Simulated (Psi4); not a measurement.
**C2H4AlCl (SMILES C=[CH][AlH][Cl]) at SVWN5/def2-SVP**

Aim: the vertical singlet–triplet gap of C2H4AlCl at SVWN5/def2-SVP, from 2 runs. 

Program for the calculation: Psi4 1.11.

1 further run of the same task is left out (set aside as unsound or not needed).

### 1 Starting point

C2H4AlCl has 8 atoms, charge 0, and is taken as a singlet. SMILES: `C=[CH][AlH][Cl]`. The coordinates come from a PBE0-D4/def2-TZVP relaxation. This is one conformer, not always the lowest.

Bond lengths: C1–C2 1.335 Å, C2–Al3 1.929 Å, Al3–Cl4 2.104 Å, C1–H5 1.088 Å, C1–H6 1.088 Å, C2–H7 1.090 Å, Al3–H8 1.576 Å. Angles: C1–C2–Al3 121.5°, C2–Al3–Cl4 116.6°, C1–C2–H7 117.1°, Al3–C2–H7 121.4°, C2–C1–H5 121.8°, C2–C1–H6 122.6°, C2–Al3–H8 125.7°, Cl4–Al3–H8 117.6°, H5–C1–H6 115.6°.

### 2 The energy at SVWN5/def2-SVP

Contents of job.in:

```
memory 1600 mb

molecule {
  0 1
  C     -0.360500     1.303800    -0.310600
  C      0.455600     0.478900     0.350300
  Al     0.279600    -1.437300     0.212700
  Cl    -1.264200    -2.156100    -1.022900
  H     -1.156200     0.930300    -0.951000
  H     -0.276800     2.387000    -0.246600
  H      1.226800     0.936000     0.970800
  H      1.187800    -2.499800     0.941600
  symmetry c1
}

set {
  basis def2-SVP
  reference rks
  puream true
  e_convergence 1e-09
  d_convergence 1e-08
  scf_type pk
  dft_radial_points 99
  dft_spherical_points 590
}

e, wfn = energy('scf', dft_functional={"name": "SVWN5", "x_functionals": {"LDA_X": {}}, "c_functionals": {"LDA_C_VWN": {}}}, return_wfn=True)
oeprop(wfn, 'WIBERG_LOWDIN_INDICES', 'LOWDIN_CHARGES', 'MAYER_INDICES')
```

Started as:

```sh
$ psi4 -i job.in -o job.out -n 1
```

job.out:

```text
[...]
  Running in c1 symmetry.
[...]
  Nuclear repulsion =  172.957670444223368
[...]
  Multiplicity = 1
[...]
  Nalpha       = 23
  Nbeta        = 23
[...]
    Number of basis functions: 84
[...]
   @RKS iter   1:  -777.32130166116451   -8.46328e-02   9.62743e-03 DIIS/ADIIS
[...]
   @RKS iter  13:  -777.72038963498846   -2.50111e-12   1.41339e-09 DIIS
[...]
    Orbital Energies [Eh]
    ---------------------
    Doubly Occupied:
       1A   -100.256759     2A    -55.116053     3A     -9.805317
       4A     -9.784938     5A     -9.120697     6A     -6.982743
       7A     -6.978825     8A     -6.977745     9A     -3.918524
      10A     -2.556254    11A     -2.550856    12A     -2.546790
      13A     -0.728307    14A     -0.682710    15A     -0.507982
      16A     -0.424072    17A     -0.384617    18A     -0.355750
      19A     -0.304765    20A     -0.292560    21A     -0.285111
      22A     -0.266959    23A     -0.254414
[...]
  @RKS Final Energy:  -777.72038963498846
   => Energetics <=
    Nuclear Repulsion Energy =            172.9576704442233677
    One-Electron Energy =               -1421.2073245526860319
    Two-Electron Energy =                 526.4066848086813479
    DFT Exchange-Correlation Energy =     -55.8774203352071552
    Empirical Dispersion Energy =           0.0000000000000000
    VV10 Nonlocal Energy =                  0.0000000000000000
    Total Energy =                       -777.7203896349884644
[...]
 Multipole Moments:
 ------------------------------------------------------------------------------------
     Multipole            Electronic (a.u.)      Nuclear  (a.u.)        Total (a.u.)
 ------------------------------------------------------------------------------------
 L = 1.  Multiply by 2.5417464519 to convert [e a0] to [Debye]
 Dipole X            :         -2.2722357            2.5500808            0.2778451
 Dipole Y            :         -6.3214025            6.8795713            0.5581688
 Dipole Z            :         -1.7991634            2.0203277            0.2211644
 Magnitude           :                                                    0.6615618
[...]
```

It took 6.6 s on 1 thread of Intel Xeon 6975P-C (Granite Rapids), shared host; peak memory 0.53 GiB.

### 3 The triplet

Contents of c2h4alcl.in:

```
memory 1600 MB

molecule {
  0 3
  C     -0.360500     1.303800    -0.310600
  C      0.455600     0.478900     0.350300
  Al     0.279600    -1.437300     0.212700
  Cl    -1.264200    -2.156100    -1.022900
  H     -1.156200     0.930300    -0.951000
  H     -0.276800     2.387000    -0.246600
  H      1.226800     0.936000     0.970800
  H      1.187800    -2.499800     0.941600
  units angstrom
  symmetry c1
  no_reorient
  no_com
}

set basis def2-SVP
set reference uks
set puream true
set e_convergence 1e-09
set d_convergence 1e-08
set scf_type pk
set dft_radial_points 99
set dft_spherical_points 590
set maxiter 100

E, wfn = energy("scf", dft_functional={"name": "SVWN5", "x_functionals": {"LDA_X": {}}, "c_functionals": {"LDA_C_VWN": {}}}, return_wfn=True)
```

Started as:

```sh
$ psi4 -i c2h4alcl.in -o c2h4alcl.out -n 1
```

c2h4alcl.out:

```text
[...]
  Running in c1 symmetry.
[...]
  Nuclear repulsion =  172.957670444223311
[...]
  Multiplicity = 3
[...]
  Nalpha       = 24
  Nbeta        = 22
[...]
    Number of basis functions: 84
[...]
   @UKS iter   1:  -776.62721290598097    6.09456e-01   1.31411e-02 ADIIS/DIIS
[...]
   @UKS iter  56:  -777.56443849737684   -6.82121e-13   5.12310e-09 DIIS
[...]
   @S^2 Observed:                2.001722780E+00
[...]
    Orbital Energies [Eh]
    ---------------------
    Alpha Occupied:
       1A   -100.268622     2A    -55.109546     3A     -9.825879
       4A     -9.806711     5A     -9.132414     6A     -6.993957
       7A     -6.991784     8A     -6.989135     9A     -3.913626
      10A     -2.548605    11A     -2.546461    12A     -2.544674
      13A     -0.739277    14A     -0.713740    15A     -0.529486
      16A     -0.446682    17A     -0.404002    18A     -0.370731
      19A     -0.320673    20A     -0.310544    21A     -0.299311
      22A     -0.293103    23A     -0.278019    24A     -0.113749
    Alpha Virtual:
      25A     -0.043480    26A     -0.028519    27A      0.011789
[...]
  @UKS Final Energy:  -777.56443849737684
   => Energetics <=
    Nuclear Repulsion Energy =            172.9576704442233108
    One-Electron Energy =               -1420.6880994835742058
    Two-Electron Energy =                 526.0098457047904503
    DFT Exchange-Correlation Energy =     -55.8438551628164248
    Empirical Dispersion Energy =           0.0000000000000000
    VV10 Nonlocal Energy =                  0.0000000000000000
    Total Energy =                       -777.5644384973768410
[...]
 Multipole Moments:
 ------------------------------------------------------------------------------------
     Multipole            Electronic (a.u.)      Nuclear  (a.u.)        Total (a.u.)
 ------------------------------------------------------------------------------------
 L = 1.  Multiply by 2.5417464519 to convert [e a0] to [Debye]
 Dipole X            :         31.0568894          -30.8108506            0.2460387
 Dipole Y            :         81.6962935          -81.0482748            0.6480187
 Dipole Z            :         26.0817524          -25.8348238            0.2469286
 Magnitude           :                                                    0.7358240
[...]
```

Run time: 35 s. Hardware: 1 thread of Intel Xeon 6975P-C (Granite Rapids), shared host; peak memory 0.54 GiB.

### 4 Outcome

Level: SVWN5/def2-SVP.

```
                                        quantity          value
                           singlet: total energy  -777.72039 Eh
                          singlet: dipole moment         1.68 D
                            singlet: HOMO energy       -6.92 eV
                            singlet: LUMO energy       -2.61 eV
                          singlet: HOMO–LUMO gap        4.31 eV
                           triplet: total energy  -777.56444 Eh
                          triplet: dipole moment         1.87 D
     triplet: HOMO energy (highest over α and β)       -3.10 eV
                                   triplet: ⟨S²⟩          2.002
vertical energy of the triplet above the singlet       4.244 eV
```

What this shows: At this shape the triplet lies 4.24 eV (409 kJ/mol) above the singlet.
